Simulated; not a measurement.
# MoSeO (1T monolayer (Janus) type, one sheet): optics runs under varied settings, part 2 of 3

Which of these optics inputs for MoSeO (1T monolayer (Janus) type, one sheet) end well? Each is run as it stands.

Plane waves, PAW; the settings change from run to run, as each input shows; one sheet in a cell with vacuum, so ε is a mean over the cell's height; no spin polarisation.

### Step 3. Input 2

input.yaml

```yaml
crystal:
  lattice:
    - [3.1195298631, 0.0, 0.0]
    - [-1.5597649316, 2.7015921093, 0.0]
    - [0.0, 0.0, 29.714225764]
  atoms:
    - { symbol: Mo, position: [0.0, 0.0, 0.3116551365] }
    - { symbol: O, position: [0.3333333333, 0.6666666667, 0.3452924614] }
    - { symbol: Se, position: [0.6666666667, 0.3333333333, 0.2517080815] }
  periodic: [true, true, false]
kpoints:
  mp_grid: { grid: [6, 6, 1] }
hamiltonian:
  xc: r2scan
scf:
  occupations: { method: fermi_dirac, width: 0.02 }
output:
  optics:
    e_range: [0, 10]
    de: 0.2
    sigma: 0.4
    scissors: 0
    scheme: gaussian
    drude_damping: 0.05
    bands: scf
  write_density: true
  write_potential: true
  elf: true
  volumetric_format: npy
```

Standard output:

```text
Engine: dft, x86_64-unknown-linux-gnu
Pseudopotentials: kind: paw
Pseudopotential: Mo, paw, valence charge 14, recommended cutoff 500 eV (meta_gga), Mo.paw
Pseudopotential: O, paw, valence charge 6, recommended cutoff 500 eV (meta_gga), O.paw
Pseudopotential: Se, paw, valence charge 16, recommended cutoff 500 eV (meta_gga), Se.paw
Functional definition: r2SCAN
  parameter k0 = 0.174
  parameter k1 = 0.065
  parameter a1 = 4.9479
  exchange = r2scan_x(k0 = k0, k1 = k1, a1 = a1)
  correlation = r2scan_c
Crystal: 3 atoms, lattice volume = 250.422 Å³
Basis set: ecut = 500 eV, 6349 PW (Γ), exchange–correlation on 96×96×900 points (64 copies of the dense FFT grid, shifted against one another)
Bands: 22, of which v1, the nominal top of the filled ones, is band 18 counted from 1 (17 counted from 0)
Symmetry: 6 space group operations
Space group: P3m1 (ITA 156), of the structure as read, at distance tolerance 6.3e-5 Å
k-points: 7 of 36 (time reversal used)
Non-local potential: Mo, projectors of the file, l = 0: 3, l = 1: 2, l = 2: 2, l = 3: 1
Non-local potential: O, projectors of the file, l = 0: 2, l = 1: 2, l = 2: 1
Non-local potential: Se, projectors of the file, l = 0: 2, l = 1: 2, l = 2: 3, l = 3: 1
PAW form: soft (Blöchl's): semilocal exchange-correlation on the pseudo side does not see the compensation charge
PAW frozen core: Mo, regenerated for the run's functional (the file was generated under x = pbe(κ = 0.804, μ = 0.2195149727645171), c = pbe(β = 0.06672455060314922))
PAW frozen core: O, regenerated for the run's functional (the file was generated under x = pbe(κ = 0.804, μ = 0.2195149727645171), c = pbe(β = 0.06672455060314922))
PAW frozen core: Se, regenerated for the run's functional (the file was generated under x = pbe(κ = 0.804, μ = 0.2195149727645171), c = pbe(β = 0.06672455060314922))
PAW one-centre angular grid: Mo, 590 points (default); XC on 160 Gauss nodes
PAW one-centre angular grid: O, 302 points (default); XC on 160 Gauss nodes
PAW one-centre angular grid: Se, 590 points (default); XC on 160 Gauss nodes
Initial density: superposition of atomic densities (neutral atoms: chi_scale 0, normalization atom), corrected by the library's trained network
Initial wavefunctions: pseudopotential atomic-orbital guess
Functional: x = r2scan, c = r2scan; τ floored in thin density (d = 2e-4 eV/Å³)
SCF iter   1: F=—  HF=-11014.568493 eV  |F-HF|=—  |Δ(HF+E_count)|=         —  Δρ=8.41e-3  dr2=3.81e-1  dr2_τ=1.12e-1  ethr=1.77e-3  ⟨swp⟩=15.3  Hψ=1305  notcnv=0
preconditioner: auto → LDOS  [insulator: Δε(μ)=0.308 eV  Ē_g=9.658 eV  σ=0.020 eV  W_gap=0.60  n_scr=18 (ndim 8)  ℏωp=10.0 eV  f_vac=0.791  D(μ)=1.78/eV (n_scr^D=10)  ε∞_Penn≈2.1  β→1.0]
SCF iter   2: F=—  HF=-11014.589098 eV  |F-HF|=—  |Δ(HF+E_count)|=   2.06e-2  Δρ=5.51e-3  dr2=3.23e-1  dr2_τ=2.58e-2  ethr=1.06e-3  ⟨swp⟩=3.9  Hψ=365  notcnv=0
SCF iter   3: F=—  HF=-11014.567774 eV  |F-HF|=—  |Δ(HF+E_count)|=   2.13e-2  Δρ=1.81e-3  dr2=1.44e-2  dr2_τ=1.43e-4  ethr=8.98e-4  ⟨swp⟩=2.3  Hψ=206  notcnv=0
SCF iter   4: F=—  HF=-11014.566972 eV  |F-HF|=—  |Δ(HF+E_count)|=   8.02e-4  Δρ=4.51e-4  dr2=7.97e-4  dr2_τ=1.31e-4  ethr=3.99e-5  ⟨swp⟩=4.0  Hψ=380  notcnv=0
SCF iter   5: F=—  HF=-11014.566870 eV  |F-HF|=—  |Δ(HF+E_count)|=   1.02e-4  Δρ=1.40e-4  dr2=7.67e-5  dr2_τ=4.53e-6  ethr=2.21e-6  ⟨swp⟩=3.4  Hψ=397  notcnv=0
SCF iter   6: F=—  HF=-11014.566797 eV  |F-HF|=—  |Δ(HF+E_count)|=   7.29e-5  Δρ=4.33e-5  dr2=6.12e-6  dr2_τ=7.41e-7  ethr=2.13e-7  ⟨swp⟩=4.4  Hψ=384  notcnv=0
SCF iter   7: F=—  HF=-11014.566916 eV  |F-HF|=—  |Δ(HF+E_count)|=   1.18e-4  Δρ=1.17e-5  dr2=1.48e-7  dr2_τ=2.90e-8  ethr=1.70e-8  ⟨swp⟩=4.0  Hψ=370  notcnv=0
SCF iter   8: F=—  HF=-11014.566916 eV  |F-HF|=—  |Δ(HF+E_count)|=   2.04e-7  Δρ=3.26e-6  dr2=3.84e-8  dr2_τ=2.29e-9  ethr=4.12e-10  ⟨swp⟩=3.4  Hψ=338  notcnv=0
SCF iter   9: F=—  HF=-11014.566916 eV  |F-HF|=—  |Δ(HF+E_count)|=   2.34e-8  Δρ=8.19e-7  dr2=2.02e-9  dr2_τ=8.54e-11  ethr=1.07e-10  ⟨swp⟩=2.9  Hψ=260  notcnv=0
SCF iter  10: F=—  HF=-11014.566916 eV  |F-HF|=—  |Δ(HF+E_count)|=   2.25e-9  Δρ=2.62e-7  dr2=1.49e-10  dr2_τ=1.37e-11  ethr=5.61e-12  ⟨swp⟩=3.7  Hψ=324  notcnv=0
SCF iter  11: F=—  HF=-11014.566916 eV  |F-HF|=—  |Δ(HF+E_count)|=  5.57e-10  Δρ=9.78e-8  dr2=1.80e-11  dr2_τ=8.85e-13  ethr=1.00e-12  ⟨swp⟩=2.9  Hψ=261  notcnv=0
SCF iter  12: F=-11014.566916 eV  HF=-11014.566916 eV  |F-HF|=8.37e-11  |Δ(HF+E_count)|=  3.38e-10  Δρ=2.26e-8  dr2=1.70e-12  dr2_τ=9.03e-14  ethr=1.00e-12  ⟨swp⟩=6.1  Hψ=553  notcnv=0
SCF 1 converged in 12 iterations: F = -11014.566916 eV  dr2 = 1.70e-12
Optics k sum: 0 of 7 k-points
[...]
WARN: The output density's exchange-correlation potential varies sharply where the density is thin. Do not read a vacuum level from v_tot or v_xc, or from such a field of the output density. On a cell that repeats whose density bears no net charge and no dipole along the vacuum's axis use v_es (v_loc + v_h of the components); under efield.dipole_correction with no amplitude use v_es + v_field, which holds any external_charges[].barrier, or the levels of the report's work_function block, which leave it out; under a non-zero efield.amplitude the vacuum is tilted and has no level; on a cell that repeats and bears such a dipole with no correction it is tilted too, and efield.dipole_correction with no amplitude gives each side of its ramp a level where efield: is served; in a cell that repeats whose density bears a net charge (total_charge, or a fill off its count) it is curved and has none; of a slab under crystal.periodic whose density bears no net charge use v_es, which has a level on each side, short of where the two are joined; of another it falls or rises all the way out and has none; of a slab beside external_charges read slab_vacuum_level instead, which it has where they leave it neutral. The grid or the basis barely resolves most such structure, and the values can differ between equally converged runs; as a rule a tighter scf.convergence.dr2_threshold does not remove it. Where the density itself ripples (under the LDA too) a higher basis.ecutwfc lessens it. The files hold the spikes' plane waves up to the density's cutoff. Files: v_tot_of_output_density and the like, and their columns of v_z.tsv (output.write_potential); v_xc_of_output_density and the like, and their columns of v_comp_z.tsv (output.write_potential_components). Measured: with its Gaussian average of σ = 0.25 Å subtracted twice, the exchange-correlation potential is over 0.1 eV at 123 of the grid points where the equally averaged density (valence and model cores) is under 1e-3 e/Å³, and 0.169 eV at the most among them, at an averaged density of 1.1e-9 e/Å³. The input density's (outcome.potential() and, of a run that writes arrays, v_tot and v_xc) is over 0.1 eV, so measured, at 96 points of its own thin density, 0.163 eV at the most. See output.write_potential in the manual, Limitations
SCF converged after 12 iterations
Free energy (F): -11014.566916 eV
Harris-Foulkes:  -11014.566916 eV  (|F-HF|=8.37e-11)
Internal energy: -11014.565233 eV  (E = F + TS)
E sigma→0 (E₀):  -11014.566074 eV
Entropy (-TS):   -0.001683 eV (-0.561 meV/atom)
Fermi energy:    -5.040185 eV
--- Per-component energies (eV) ---
  E_band       = -1157.644627
  E_kinetic    = 734.089635
  E_local      = -87776.868590  (includes V_loc(G=0)·N_el)
  E_nonlocal   = -405.345679
  E_hartree    = 43350.986552
  E_xc         = -349.556384
  E_vxc        = -466.807040  (∫ρ·V_xc dr)
  E_paw        = -5301.602444  (= ΣΔE_a)
  E_vpaw       = 26.293022  (= ΣTr[D̂ρ^β])
  E_aug_tail   = 0.000768  (compensation charges beyond the density's cutoff)
  E_vtau       = 29.020199  (kinetic-family band-sum trace: ∫τ·v_τ [+ j·A + Jᵃ·Aᵃ] dr)
  E_ewald      = 38735.748823
  E_core_change = -2.017915  (= ΣΔE_core)
  E_smearing   = -0.001683  (= −TS)
  E_closure    = 0.000000  (closes the sum)
  Σ components = -11014.566916   (vs F -11014.566916, Δ=0.00e0)
--- Band table (eV; the first three rows and the last of 7) ---
  k-point 0: bands = ["-69.1582", "-54.3222", "-54.3222", "-54.2681", "-54.2681", "-54.2495", "-42.5210", "-42.3011", "-42.3011", "-25.6996", "-20.8775", "-12.0130", "-11.3051", "-11.3051", "-9.2999", "-5.8129", "-5.8129", "-5.1553", "-5.1553", "-4.9590", "-1.0397", "-1.0072"]
  k-point 1: bands = ["-69.1447", "-54.3223", "-54.3199", "-54.2690", "-54.2683", "-54.2484", "-42.4983", "-42.4302", "-42.3291", "-25.5922", "-20.5299", "-11.8819", "-11.3293", "-11.0991", "-8.8591", "-7.8141", "-6.6830", "-5.6268", "-4.3196", "-4.1792", "-2.0848", "-1.2219"]
  k-point 2: bands = ["-69.1176", "-54.3223", "-54.3152", "-54.2707", "-54.2689", "-54.2460", "-42.6999", "-42.4323", "-42.3847", "-25.4377", "-19.5766", "-11.9555", "-10.9178", "-10.8426", "-10.3145", "-8.6137", "-7.0804", "-6.1066", "-4.2198", "-3.9493", "-1.6799", "-1.2533"]
  k-point 6: bands = ["-69.0972", "-54.3173", "-54.3166", "-54.2710", "-54.2704", "-54.2444", "-42.6982", "-42.6235", "-42.3910", "-25.3339", "-18.5747", "-11.5727", "-11.3743", "-10.9384", "-9.7354", "-9.6907", "-9.2662", "-5.0398", "-4.4810", "-4.4751", "-2.2432", "-0.3187"]
  the weakly bound empty levels are not read free of the cell's end (no_gap_told)
```

Run time: 30 s. Hardware: 1 × NVIDIA H100 80GB HBM3 with 2 threads of AMD EPYC 7R13 (Zen 3), shared host; peak host memory 1.6 GiB.

From the head of optics.tsv:

```
# eps2_relative_error = 0.0023
# drude_weight_relative_error = 0.0091
# drude_damping_ev = 5e-2
# drude_plasma_energy_squared_ev2(xx yy zz xy xz yz) = 0.266007 0.266007 0.000000 -0.000000 0.000000 0.000000
# drude_plasma_energy_ev(xx yy zz) = 0.515758 0.515758 0.000000
# f_sum_n_eff(xx yy zz) = 10.514918 10.514918 8.775911 of n_electrons = 36.000000
# n_bands = 22
# valid_up_to_ev = 2.505544
```

The dielectric function from optics.tsv (yy equals xx), cut at 2.4 eV, above which the bands summed leave lines out:

```
E (eV)  ε₂ xx  ε₂ zz  ε₁ xx  ε₁ zz
  0.20   6.92   0.01  11.57   2.07
  0.40   9.43   0.02  13.14   2.08
  0.60  11.72   0.05  10.34   2.11
  0.80  12.72   0.09   6.48   2.14
  1.00  11.94   0.16   2.66   2.15
  1.20   9.93   0.24   0.06   2.12
  1.40   7.80   0.29  -1.26   2.06
  1.60   5.94   0.28  -1.80   1.99
  1.80   4.41   0.24  -1.85   1.96
  2.00   3.24   0.19  -1.66   1.98
  2.20   2.28   0.16  -1.32   2.04
  2.40   1.54   0.17  -0.74   2.12
```

Tallest peaks of ε₂ in the range shown (mean of the periodic axes): 12.7 at 0.80 eV. The bands are partly filled, so the low end hangs on the mesh and the damping.

### Step 4. Input 3

input.yaml, as its differences from that of step 3:

```diff
@@ -13,3 +13,3 @@
 hamiltonian:
-  xc: r2scan
+  xc: pbesol
 scf:
@@ -18,12 +18,8 @@
   optics:
-    e_range: [0, 10]
-    de: 0.2
-    sigma: 0.4
+    e_range: [0, 20]
+    de: 0.1
+    sigma: 0.25
     scissors: 0
     scheme: gaussian
-    drude_damping: 0.05
-    bands: scf
-  write_density: true
-  write_potential: true
-  elf: true
-  volumetric_format: npy
+    drude_damping: 0.02
+    bands: { spectra_wanted_up_to: 20 }
```

Run with:

```console
dft run input.yaml --threads 2 --pin off --max-ram 20275MiB --backend cpu --events-out ev --progress --plain --runs-dir out
```

Standard output:

```text
[... 5 set-up lines as earlier in the session ...]
Functional definition: PBEsol
  exchange = pbesol_x
  correlation = pbesol_c
Crystal: 3 atoms, lattice volume = 250.422 Å³
Basis set: ecut = 420 eV, 4851 PW (Γ)
Bands: 22, of which v1, the nominal top of the filled ones, is band 18 counted from 1 (17 counted from 0)
[... 2 set-up lines as earlier in the session ...]
k-points: 7 of 36 (time reversal used)
[... 12 set-up lines as earlier in the session ...]
Functional: x = pbesol(κ = 0.804, μ = 0.12345679012345678), c = pbesol(β = 0.046)
SCF iter   1: F=—  HF=-10882.844251 eV  |F-HF|=—  |Δ(HF+E_count)|=         —  Δρ=5.26e-3  dr2=1.05e-1  ethr=1.77e-3  ⟨swp⟩=14.4  Hψ=1199  notcnv=0
preconditioner: auto → LDOS  [insulator: Δε(μ)=0.109 eV  Ē_g=8.980 eV  σ=0.020 eV  W_gap=0.52  n_scr=18 (ndim 8)  ℏωp=10.0 eV  f_vac=0.791  D(μ)=1.56/eV (n_scr^D=10)  ε∞_Penn≈2.2  β→1.0]
SCF iter   2: F=—  HF=-10882.841926 eV  |F-HF|=—  |Δ(HF+E_count)|=   2.32e-3  Δρ=2.98e-3  dr2=6.01e-2  ethr=2.92e-4  ⟨swp⟩=4.1  Hψ=448  notcnv=0
SCF iter   3: F=—  HF=-10882.836253 eV  |F-HF|=—  |Δ(HF+E_count)|=   5.67e-3  Δρ=4.78e-4  dr2=9.93e-4  ethr=1.67e-4  ⟨swp⟩=3.4  Hψ=264  notcnv=0
SCF iter   4: F=—  HF=-10882.836283 eV  |F-HF|=—  |Δ(HF+E_count)|=   3.00e-5  Δρ=1.58e-4  dr2=5.23e-5  ethr=2.76e-6  ⟨swp⟩=4.1  Hψ=399  notcnv=0
SCF iter   5: F=—  HF=-10882.836274 eV  |F-HF|=—  |Δ(HF+E_count)|=   9.28e-6  Δρ=4.32e-5  dr2=2.66e-6  ethr=1.45e-7  ⟨swp⟩=3.3  Hψ=361  notcnv=0
SCF iter   6: F=—  HF=-10882.836146 eV  |F-HF|=—  |Δ(HF+E_count)|=   1.29e-4  Δρ=1.56e-5  dr2=1.38e-6  ethr=7.39e-9  ⟨swp⟩=3.4  Hψ=345  notcnv=0
SCF iter   7: F=—  HF=-10882.836146 eV  |F-HF|=—  |Δ(HF+E_count)|=   2.94e-7  Δρ=3.39e-6  dr2=3.84e-8  ethr=3.83e-9  ⟨swp⟩=3.7  Hψ=338  notcnv=0
SCF iter   8: F=—  HF=-10882.836146 eV  |F-HF|=—  |Δ(HF+E_count)|=   3.21e-8  Δρ=1.24e-6  dr2=3.47e-9  ethr=1.07e-10  ⟨swp⟩=4.7  Hψ=396  notcnv=0
SCF iter   9: F=—  HF=-10882.836146 eV  |F-HF|=—  |Δ(HF+E_count)|=   1.04e-8  Δρ=3.40e-7  dr2=2.36e-10  ethr=9.63e-12  ⟨swp⟩=3.1  Hψ=331  notcnv=0
SCF iter  10: F=—  HF=-10882.836146 eV  |F-HF|=—  |Δ(HF+E_count)|=  2.18e-11  Δρ=8.67e-8  dr2=1.44e-11  ethr=1.00e-12  ⟨swp⟩=3.7  Hψ=371  notcnv=0
SCF iter  11: F=-10882.836146 eV  HF=-10882.836146 eV  |F-HF|=3.27e-11  |Δ(HF+E_count)|=  8.91e-11  Δρ=2.61e-8  dr2=9.45e-13  ethr=1.00e-12  ⟨swp⟩=6.0  Hψ=557  notcnv=0
SCF 1 converged in 11 iterations: F = -10882.836146 eV  dr2 = 9.45e-13
NSCF: frozen V_eff on 7 k-points
Optics k sum: 0 of 7 k-points
[...]
WARN: output.optics: on 4 of the rows wanted, those up to 20.000 eV, the energy-loss function is not bounded in the bands left out, and is left empty along some axis. In full: what the bands over the 100 summed would add to eps1, eps2 and the energy-loss function is held between a lower and an upper bound (5 Lanczos steps). eps1, eps2 and their loss function (loss_summed_bands) are given on every row as the summed bands alone make them. Along an axis, on a row where the two bounds hold the loss function to about 1 % of the greater of itself and 0.5 % of |1/eps|, its cell (loss_completed) is given, with the completed eps1 and eps2 that it is formed of (a cell that is left empty reads nan in the table and null in the record). The two bounds hold it so along every axis on 196 of the 200 rows up to 20.000 eV; on the other 4, the lowest at 0.100 eV, those cells are left empty along some axis; the steps ended with no row wanted left that a further step could bound, as where the summed bands' own error is too great, or, of a sum inside the cells of its k-points, where these part, or are assumed to part, too far in what the bands left out add (a denser output.optics.nscf_kmesh narrows that). The run works to bound the rows up to 20.000 eV and no higher ones: a peak of the loss function over that energy may be left empty with no warning. To have the run work for it, set output.optics.bands.spectra_wanted_up_to to a higher energy. perfect_screening_sum, loss_f_sum_n_eff and, beside carriers, perfect_screening_limit are those of loss_summed_bands: over the bounded function the two sums would run over rows that are not all bounded, and lack what the bands left out lay past the top of the energy grid. Bounded is said of the bands left out alone, which are those that the basis at basis.ecutwfc holds: it says nothing of that cutoff, of the k-point mesh, of what the sum inside its cells errs by (eps2_relative_error), of the factors of all_electron_strengths, nor of how far the SCF is converged. The bands left out are taken at the k-points, and what their mean over the points' cells stands off that by is in neither bound: the run's estimate of it, which the test of a row counts in, is 0.08 % of |eps| at the most among the values given; where the mean stood off by over 0.5 % the points' spread read 0.1 to 3 times that
SCF converged after 11 iterations
Free energy (F): -10882.836146 eV
Harris-Foulkes:  -10882.836146 eV  (|F-HF|=3.27e-11)
Internal energy: -10882.833821 eV  (E = F + TS)
E sigma→0 (E₀):  -10882.834983 eV
Entropy (-TS):   -0.002325 eV (-0.775 meV/atom)
Fermi energy:    -4.948187 eV
--- Per-component energies (eV) ---
  E_band       = -1127.218877
  E_kinetic    = 732.755531
  E_local      = -87784.365803  (includes V_loc(G=0)·N_el)
  E_nonlocal   = -399.647687
  E_hartree    = 43352.682564
  E_xc         = -357.852784
  E_vxc        = -419.031289  (∫ρ·V_xc dr)
  E_paw        = -5163.409372  (= ΣΔE_a)
  E_vpaw       = 37.703384  (= ΣTr[D̂ρ^β])
  E_aug_tail   = 0.001869  (compensation charges beyond the density's cutoff)
  E_ewald      = 38735.748823
  E_core_change = 1.253038  (= ΣΔE_core)
  E_smearing   = -0.002325  (= −TS)
  E_closure    = 0.000000  (closes the sum)
  Σ components = -10882.836146   (vs F -10882.836146, Δ=0.00e0)
--- Band table (eV; the first three rows and the last of 7) ---
  k-point 0: bands = ["-66.9625", "-53.3501", "-53.3501", "-53.2975", "-53.2975", "-53.2792", "-41.0883", "-40.8900", "-40.8900", "-24.3289", "-20.1386", "-11.6940", "-10.9745", "-10.9745", "-8.9962", "-5.7092", "-5.7092", "-5.0173", "-5.0173", "-4.9154", "-1.4084", "-1.1120"]
  k-point 1: bands = ["-66.9497", "-53.3501", "-53.3480", "-53.2982", "-53.2977", "-53.2782", "-41.0682", "-41.0142", "-40.9175", "-24.2114", "-19.8112", "-11.5552", "-11.0187", "-10.7658", "-8.5598", "-7.6214", "-6.5158", "-5.5395", "-4.2350", "-4.1759", "-2.2448", "-1.3257"]
  k-point 2: bands = ["-66.9240", "-53.3502", "-53.3439", "-53.2998", "-53.2982", "-53.2761", "-41.2761", "-41.0058", "-40.9721", "-24.0425", "-18.9017", "-11.6503", "-10.6141", "-10.5034", "-10.0139", "-8.3188", "-6.8626", "-6.0267", "-4.2490", "-3.8984", "-1.8255", "-1.3516"]
  k-point 6: bands = ["-66.9046", "-53.3456", "-53.3452", "-53.3000", "-53.2995", "-53.2746", "-41.2750", "-41.2038", "-40.9670", "-23.9302", "-17.9395", "-11.2456", "-11.0899", "-10.6262", "-9.4094", "-9.3913", "-8.9784", "-4.9441", "-4.5095", "-4.4768", "-2.3406", "-0.4596"]
  the weakly bound empty levels are not read free of the cell's end (no_gap_told)
```

It took 36 s on 2 threads of AMD EPYC 7R13 (Zen 3), shared host; peak memory 1.1 GiB.

optics.tsv begins:

```
# eps2_relative_error = 0.0005
# drude_weight_relative_error = 0.0179
# drude_damping_ev = 2e-2
# drude_plasma_energy_squared_ev2(xx yy zz xy xz yz) = 0.194351 0.194351 0.000000 -0.000000 0.000000 0.000000
# drude_plasma_energy_ev(xx yy zz) = 0.440853 0.440853 0.000000
# f_sum_n_eff(xx yy zz) = 20.913612 20.913612 20.893444 of n_electrons = 36.000000
# n_bands = 100
# n_bands_set_by = photon_energy
# valid_up_to_ev = 28.360272
```

The dielectric function from optics.tsv (yy equals xx), one row in 13 (narrow peaks fall between the rows):

```csv
E (eV),ε₂ xx,ε₂ zz,ε₁ xx,ε₁ zz
0.10,8.54,0.00,4.20,2.49
1.40,7.89,0.40,-1.63,2.47
2.70,1.66,0.30,0.65,2.78
4.00,1.26,0.96,0.88,2.98
5.30,0.90,1.84,1.91,2.46
6.60,1.85,1.85,0.26,1.73
7.90,0.45,1.30,0.64,0.77
9.20,1.14,1.44,0.77,0.80
10.50,0.62,0.57,0.49,0.41
11.80,0.42,0.57,0.56,0.51
13.10,0.31,0.44,0.66,0.60
14.40,0.32,0.29,0.69,0.69
15.70,0.25,0.26,0.70,0.70
17.00,0.21,0.23,0.75,0.76
18.30,0.17,0.18,0.79,0.78
19.60,0.17,0.19,0.81,0.82
```

Tallest peaks of ε₂ (mean of the periodic axes): 15.9 at 0.80 eV, 2.5 at 6.10 eV. The bands are partly filled, so the low end hangs on the mesh and the damping.

[end of part 2 of 3]
